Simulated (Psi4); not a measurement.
# SnHClOF2 (SMILES [OH][Sn]([F])([F])[Cl]) at B3LYP/def2-SVP (Cholesky decomposition, core potential, cholesky tolerance 0.001, sweep point 6)

Aim: the vertical singlet–triplet gap of SnHClOF2 at B3LYP/def2-SVP (Cholesky decomposition, core potential, cholesky tolerance 0.001, sweep point 6), from 2 runs. 

Program for the calculation: Psi4 1.11.

2 further runs of the same task are left out: 2 set aside as unsound or not needed. Runs told in other sessions of the task aren't counted.

### Step 1. The molecule

SnHClOF2 has 6 atoms, charge 0, and is taken as a singlet. SMILES: `[OH][Sn]([F])([F])[Cl]`. The shape is that of a PBE0-D4/def2-TZVP optimisation. This is one conformer, not always the lowest.

Bond lengths: O1–Sn2 1.922 Å, Sn2–F3 1.884 Å, Sn2–F4 1.892 Å, Sn2–Cl5 2.279 Å, O1–H6 0.962 Å. Angles: O1–Sn2–F3 106.5°, O1–Sn2–F4 110.4°, O1–Sn2–Cl5 114.9°, F3–Sn2–F4 106.2°, F3–Sn2–Cl5 110.3°, F4–Sn2–Cl5 108.2°, Sn2–O1–H6 113.6°.

### Step 2. The energy at B3LYP/def2-SVP (Cholesky decomposition, core potential, cholesky tolerance 0.001, sweep point 6)

Contents of calc.inp:

```
memory 1.6 GB

molecule molecule1 {
  0 1
  O     -0.87683292     0.53649325     2.78980268
  Sn     0.47696687    -0.33202488    -0.46770722
  F      3.74638204    -1.61855043     0.10714747
  F     -1.40463343    -2.99918433    -1.92695373
  Cl     0.62247579     2.91131207    -3.29643825
  H     -2.48498985     1.38063391     2.70703267
  units bohr
  symmetry c1
}

set basis def2-SVP
set reference rks
set puream true
set scf_type cd
set dft_radial_points 99
set dft_spherical_points 590
set cholesky_tolerance 0.001

E, wfn = energy("b3lyp", return_wfn=True)
print_variables()
```

Started as:

```console
$ psi4 calc.inp calc.out -n 1
```

calc.out (excerpt; [...] marks lines left out):

```text
[...]
    !!!  WARNING: ECP capability is in beta. Please check occupations closely.  !!!
[...]
  Running in c1 symmetry.
[...]
  Nuclear repulsion =  367.174480055601464
[...]
  Multiplicity = 1
[...]
  Nalpha       = 33
  Nbeta        = 33
[...]
    Number of basis functions: 91
[...]
   @RKS iter   1:  -949.51708409213859   -1.51946e+00   1.00670e-02 ADIIS/DIIS
[...]
   @RKS iter  10:  -949.82340879742821   -1.10211e-08   4.03952e-07 DIIS
[...]
    Orbital Energies [Eh]
    ---------------------
    Doubly Occupied:
       1A   -101.532860     2A    -24.676913     3A    -24.674365
       4A    -19.176360     5A     -9.487515     6A     -7.254761
       7A     -7.247071     8A     -7.246943     9A     -5.186523
      10A     -3.530276    11A     -3.528912    12A     -3.527824
      13A     -1.182210    14A     -1.169631    15A     -1.127959
      16A     -1.112685    17A     -1.112063    18A     -1.094206
      19A     -1.062464    20A     -0.989013    21A     -0.841068
      22A     -0.571128    23A     -0.498569    24A     -0.451668
      25A     -0.444881    26A     -0.422011    27A     -0.408288
      28A     -0.404733    29A     -0.403145    30A     -0.378107
      31A     -0.359055    32A     -0.355344    33A     -0.349163
[...]
  @RKS Final Energy:  -949.82340879742821
   => Energetics <=
    Nuclear Repulsion Energy =            367.1744800556014638
    One-Electron Energy =               -2126.4321576937754799
    Two-Electron Energy =                 871.2022336916883205
    DFT Exchange-Correlation Energy =     -61.7679648509424339
    Empirical Dispersion Energy =           0.0000000000000000
    VV10 Nonlocal Energy =                  0.0000000000000000
    Total Energy =                       -949.8234087974282147
[...]
 Multipole Moments:
 ------------------------------------------------------------------------------------
     Multipole            Electronic (a.u.)      Nuclear  (a.u.)        Total (a.u.)
 ------------------------------------------------------------------------------------
 L = 1.  Multiply by 2.5417464519 to convert [e a0] to [Debye]
 Dipole X            :          0.2543188           -0.9717046           -0.7173858
 Dipole Y            :        -10.4764075           11.2576314            0.7812239
 Dipole Z            :          7.9484768           -7.8134361            0.1350407
 Magnitude           :                                                    1.0692002
[...]
```

Wall time 12 s (1 thread of Intel Xeon at 2.60GHz (Ice Lake), shared host); peak memory 0.83 GiB.

### Step 3. The triplet, same level

Contents of clf2hosn.dat:

```
memory 1600 mb

molecule m {
  0 3
  O     -0.87683292     0.53649325     2.78980268
  Sn     0.47696687    -0.33202488    -0.46770722
  F      3.74638204    -1.61855043     0.10714747
  F     -1.40463343    -2.99918433    -1.92695373
  Cl     0.62247579     2.91131207    -3.29643825
  H     -2.48498985     1.38063391     2.70703267
  units bohr
  symmetry c1
}

set {
  basis def2-SVP
  reference uks
  puream true
  scf_type cd
  dft_radial_points 99
  dft_spherical_points 590
  cholesky_tolerance 0.001
  maxiter 100
}

e, wfn = energy('b3lyp', return_wfn=True)
```

Started as:

```console
$ psi4 -n 1 clf2hosn.dat clf2hosn.out
```

clf2hosn.out (excerpt; [...] marks lines left out):

```text
[...]
    !!!  WARNING: ECP capability is in beta. Please check occupations closely.  !!!
[...]
  Running in c1 symmetry.
[...]
  Nuclear repulsion =  367.174480055601464
[...]
  Multiplicity = 3
[...]
  Nalpha       = 34
  Nbeta        = 32
[...]
    Number of basis functions: 91
[...]
   @UKS iter   1:  -949.15814056350666   -1.16052e+00   1.14784e-02 DIIS/ADIIS
[...]
   @UKS iter  29:  -949.63427543419743   -3.49935e-07   4.56192e-07 DIIS
[...]
   @S^2 Observed:                2.007148023E+00
[...]
  @UKS Final Energy:  -949.63427543419743
   => Energetics <=
    Nuclear Repulsion Energy =            367.1744800556014638
    One-Electron Energy =               -2127.0528232872798071
    Two-Electron Energy =                 872.0176870940383651
    DFT Exchange-Correlation Energy =     -61.7736192965574133
    Empirical Dispersion Energy =           0.0000000000000000
    VV10 Nonlocal Energy =                  0.0000000000000000
    Total Energy =                       -949.6342754341974342
  UHF NO Occupations:
  HONO-2 :   32  A 1.9976930
  HONO-1 :   33  A 1.0000000
[...]
 Multipole Moments:
 ------------------------------------------------------------------------------------
     Multipole            Electronic (a.u.)      Nuclear  (a.u.)        Total (a.u.)
 ------------------------------------------------------------------------------------
 L = 1.  Multiply by 2.5417464519 to convert [e a0] to [Debye]
 Dipole X            :          0.0009547           -0.9717046           -0.9707500
 Dipole Y            :         -9.9434096           11.2576314            1.3142218
 Dipole Z            :          8.2809137           -7.8134361            0.4674776
 Magnitude           :                                                    1.6994322
[...]
```

Run time: 36 s. Hardware: 1 thread of Intel Xeon at 2.60GHz (Ice Lake), shared host; peak memory 0.84 GiB.

### Step 4. Results

Level: B3LYP/def2-SVP (Cholesky decomposition, core potential, cholesky tolerance 0.001, sweep point 6).

```
                                        quantity          value
                           singlet: total energy  -949.82341 Eh
                          singlet: dipole moment         2.72 D
                            singlet: HOMO energy       -9.50 eV
                            singlet: LUMO energy       -2.96 eV
                          singlet: HOMO–LUMO gap        6.54 eV
                           triplet: total energy  -949.63428 Eh
                          triplet: dipole moment         4.32 D
     triplet: HOMO energy (highest over α and β)       -4.49 eV
                                   triplet: ⟨S²⟩          2.007
vertical energy of the triplet above the singlet       5.147 eV
```

What this shows: At this shape the triplet lies 5.15 eV (119 kcal/mol) above the singlet.
